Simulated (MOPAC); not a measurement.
# BHSBrCl (SMILES SB(Cl)Br): PM6-D3H4X

What is the vertical ionisation energy of BHSBrCl at PM6-D3H4X? 

The calculation is run with MOPAC 23.2.5.

9 further runs of the same task are left out: 9 set aside as unsound or not needed.

## 1. The molecule

BHSBrCl: 5 atoms, total charge 0, spin state singlet. As SMILES, `SB(Cl)Br`. The shape was relaxed beforehand at PM6-D3H4X. This is one conformer, not always the lowest.

Bond lengths: S1–B2 1.785 Å, B2–Cl3 1.741 Å, B2–Br4 1.927 Å, S1–H5 1.353 Å. Angles: S1–B2–Cl3 116.7°, S1–B2–Br4 123.7°, Cl3–B2–Br4 119.5°, B2–S1–H5 101.0°.

## 2. The harmonic vibrations at PM6-D3H4X

calc.mop

```
PM6-D3H4X THERMO FORCE SINGLET AUX(PRECISION=9) THREADS=1
BBrClHS frequencies

S 0.355315 1 1.342909 1 0.330272 1
B 0.141778 1 -0.421829 1 0.170267 1
Cl 1.012648 1 -1.421744 1 1.298256 1
Br -0.980698 1 -1.247344 1 -1.160893 1
H -0.437942 1 1.789581 1 -0.670070 1
```

Launch:

```bash
$ mopac calc.mop
```

calc.out:

```text
MOPAC v23.2.5
PM6-D3H4X CALCULATION RESULTS
[...]
           Empirical Formula: H S B Cl Br  =     5 atoms
      MOLECULAR POINT GROUP   :   Cs
[...]
 DIPOLE           X         Y         Z       TOTAL
 POINT-CHG.    -1.305    -0.593     0.000     1.434
 HYBRID         0.082    -0.094    -0.000     0.124
 SUM           -1.224    -0.687     0.000     1.403
          GRADIENT NORM =   0.00997
[...]
          ZERO POINT ENERGY       9.458 KCAL/MOL
[...]
 FREQUENCY           166.19         S 1 -- B 2         +36.8% (220.6%)      0.5%
[...]
 FREQUENCY           178.65         S 1 -- Cl3         +24.5% (146.2%)     21.6%
[...]
 FREQUENCY           723.45         S 1 -- H 5         +55.0% ( 92.2%)      2.3%
[...]
 FREQUENCY           876.06         S 1 -- B 2         +35.3% ( 89.2%)     67.5%
[...]
 FREQUENCY           941.85         B 2 -- Cl3         +35.7% ( 90.7%)     92.6%
[...]
 FREQUENCY          2667.11         S 1 -- H 5         +99.8% (100.0%)    100.0%
[...]
   TEMP. (K)   PARTITION FUNCTION   H.O.F.    ENTHALPY  HEAT CAPACITY ENTROPY
                                   KCAL/MOL   CAL/MOLE    CAL/K/MOL  CAL/K/MOL
 298.00  VIB.     0.6078D+01                  1562.2866    10.2102     8.8289
         ROT.     0.3569D+06                   888.2803     2.9808    28.3875
         INT.     0.2169D+07                  2450.5669    13.1910    37.2164
         TRA.     0.1943D+28                  1480.4672     4.9680    41.1025
         TOT.                      -53.884    3931.0341    18.1590    78.3189
 200.00  VIB.     0.2566D+01                   680.3472     7.6138     5.2746
         ROT.     0.1962D+06                   596.1613     2.9808    27.1988
[...]
           FORCE CONSTANT IN CARTESIAN COORDINATES (Millidynes/A)
    ATOM   CHEMICAL       X               Y               Z
   NUMBER   SYMBOL  FORCE CONSTANT  FORCE CONSTANT  FORCE CONSTANT
      1       S        3.569331        4.474195        0.151074
      2       B        4.455664        4.231149        0.802998
      3      Cl        0.999793        3.023099        0.110605
      4      Br        0.988741        1.968334        0.087530
      5       H        0.488067        3.934121        0.057524
[...]
 * JOB ENDED NORMALLY *
[...]
```

Run time: 0.16 s. Hardware: 1 thread of AMD EPYC 9R14 (Zen 4), shared host.

## 3. The doublet cation: a single-point energy at PM6-D3H4X

run.mop

```
charge=1 disp uhf doublet 1scf pm6-d3h4x threads=1 aux(precision=6)
BBrClHS charge 1

S      0.355315 1     1.342909 1     0.330272 1
B      0.141778 1    -0.421829 1     0.170267 1
Cl     1.012648 1    -1.421744 1     1.298256 1
Br    -0.980698 1    -1.247344 1    -1.160893 1
H     -0.437942 1     1.789581 1    -0.670070 1
```

Launch:

```bash
$ mopac run.mop
```

run.out (excerpt; [...] marks lines left out):

```text
MOPAC v23.2.5
PM6-D3H4X CALCULATION RESULTS
[...]
           Empirical Formula: H S B Cl Br  =     5 atoms
      MOLECULAR POINT GROUP   :   Cs
[...]
     SCF FIELD WAS ACHIEVED
[...]
                              SUM =        170.72920 KCAL/MOL = FINAL HEAT OF FORMATION
          TOTAL ENERGY            =       -718.42820 EV
          ELECTRONIC ENERGY       =      -1743.39857 EV
          CORE-CORE REPULSION     =       1024.97037 EV
          COSMO AREA              =        126.29 SQUARE ANGSTROMS
          COSMO VOLUME            =        116.12 CUBIC ANGSTROMS
          IONIZATION POTENTIAL    =         15.376911 EV
          ALPHA SOMO LUMO (EV)    =        -15.444 -7.321
          BETA  SOMO LUMO (EV)    =        -15.377 -9.336
          NO. OF ALPHA ELECTRONS  =         12
          NO. OF BETA  ELECTRONS  =         11
          MOLECULAR WEIGHT        =        159.2349         POINT GROUP:  Cs
[...]
                             CARTESIAN COORDINATES
   1    S        0.355315000     1.342909000     0.330272000
   2    B        0.141778000    -0.421829000     0.170267000
   3   Cl        1.012648000    -1.421744000     1.298256000
   4   Br       -0.980698000    -1.247344000    -1.160893000
   5    H       -0.437942000     1.789581000    -0.670070000
           Empirical Formula: H S B Cl Br  =     5 atoms
      MOLECULAR POINT GROUP   :   Cs
[...]
              NET ATOMIC CHARGES AND DIPOLE CONTRIBUTIONS
  ATOM NO.   TYPE          CHARGE      No. of ELECS.   s-Pop       p-Pop       d-Pop
    1          S           0.531844        5.4682     1.88381     3.40204     0.18231
    2          B           0.156648        2.8434     1.04755     1.79580
    3         Cl           0.089618        6.9104     1.99291     4.91378     0.00369
    4         Br           0.023727        6.9763     1.97837     4.99302     0.00488
    5          H           0.198164        0.8018     0.80184
 DIPOLE           X         Y         Z       TOTAL
 POINT-CHG.     1.826     7.374     1.816     7.810
 HYBRID        -0.056    -0.156    -0.060     0.176
 SUM            1.770     7.217     1.756     7.636
[...]
                    (S**2)  =    0.762497
[...]
 * JOB ENDED NORMALLY *
[...]
```

Wall time 0.04 s (1 thread of AMD EPYC 9R14 (Zen 4), shared host).

## 4. What came out

Level: PM6-D3H4X.

```
                                          quantity           value
               run 2, PM6-D3H4X: heat of formation  -53.9 kcal/mol
      run 2, PM6-D3H4X: lowest harmonic wavenumber        166 cm⁻¹
     run 2, PM6-D3H4X: highest harmonic wavenumber       2667 cm⁻¹
               run 2, PM6-D3H4X: zero-point energy     39.6 kJ/mol
                      doublet cation: total energy    -26.40175 Eh
        doublet cation: HOMO energy (over α and β)       -15.38 eV
        doublet cation: LUMO energy (over α and β)        -9.34 eV
                 doublet cation: dispersion energy    -0.50 kJ/mol
                 doublet cation: heat of formation  170.7 kcal/mol
                              doublet cation: ⟨S²⟩           0.762
vertical ionisation energy (to the doublet cation)        9.740 eV
```

In words: Removing an electron at fixed nuclei costs 9.74 eV (940 kJ/mol). All 9 modes (run 2, PM6-D3H4X) are real, so the shape is a minimum at this level.
